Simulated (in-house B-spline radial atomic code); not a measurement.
**Ts⁵⁺: ionisation energy by several methods**

The task here is to estimate one member of a computed series from the others.

The numbers are computed with in-house B-spline radial atomic code version 1 (non-relativistic, several functionals, spin-polarised, exact exchange averaged over the configuration; spherical all-electron atom at the radial basis limit), except any that are marked as measured or tabulated.

### What is computed

```
element       : tennessine (Z = 117)
charge        : +5
electrons     : 112
configuration : [Rn] 5f14 6d10 7s2
nucleus       : point
```

Outer shells as boxes (Hund's rule):

[Rn] 5f14 6d10 7s2
```
[Rn] core
5f [↑↓][↑↓][↑↓][↑↓][↑↓][↑↓][↑↓]
6d [↑↓][↑↓][↑↓][↑↓][↑↓]
7s [↑↓]
```

Where spins are not typed, each open shell is filled with up spins first.

The configuration is taken from the isoelectronic series, and need not be the lowest at this charge.

The first run:

The run's settings:

```ini
Z = 117
electrons = 112.0
configuration = [Rn] 5f14 6d10 7s2
hamiltonian = nr
method = m062x
spin_polarised = True
exact_exchange = averaged over the configuration
```

Launch:

```sh
$ python run_scf.py task.json out
```

The settings of every run stand in task.json; they run in order.

Steps of the session up to this table: M06-2X, a global hybrid; B97-1, a global hybrid; BHandHLYP, a global hybrid; B3LYP, a global hybrid; CAM-B3LYP, a range-separated hybrid; LC-ωPBE, a range-separated hybrid.

One of the session's tables, all rows but one given; the rest of the session is left out.

| method | ΔSCF (eV) |
| --- | --- |
| M06-2X | 60.295 |
| B97-1 | 60.195 |
| BHandHLYP | 59.756 |
| B3LYP | 60.380 |
| CAM-B3LYP | ? |
| LC-ωPBE | 59.734 |

**Question.** Estimate the row for CAM-B3LYP.

**Answer.** ΔSCF (eV): 60.281. In the column «ΔSCF (eV)» it lies between B97-1 (60.195) and M06-2X (60.295).

Caveats from the session: Relativistic terms that a run leaves out are large in so heavy an atom.

Run times: 6 timed runs behind this needed 0.97 to 7.3 s of wall time each (median 1.1 s), on one thread (processor not recorded).
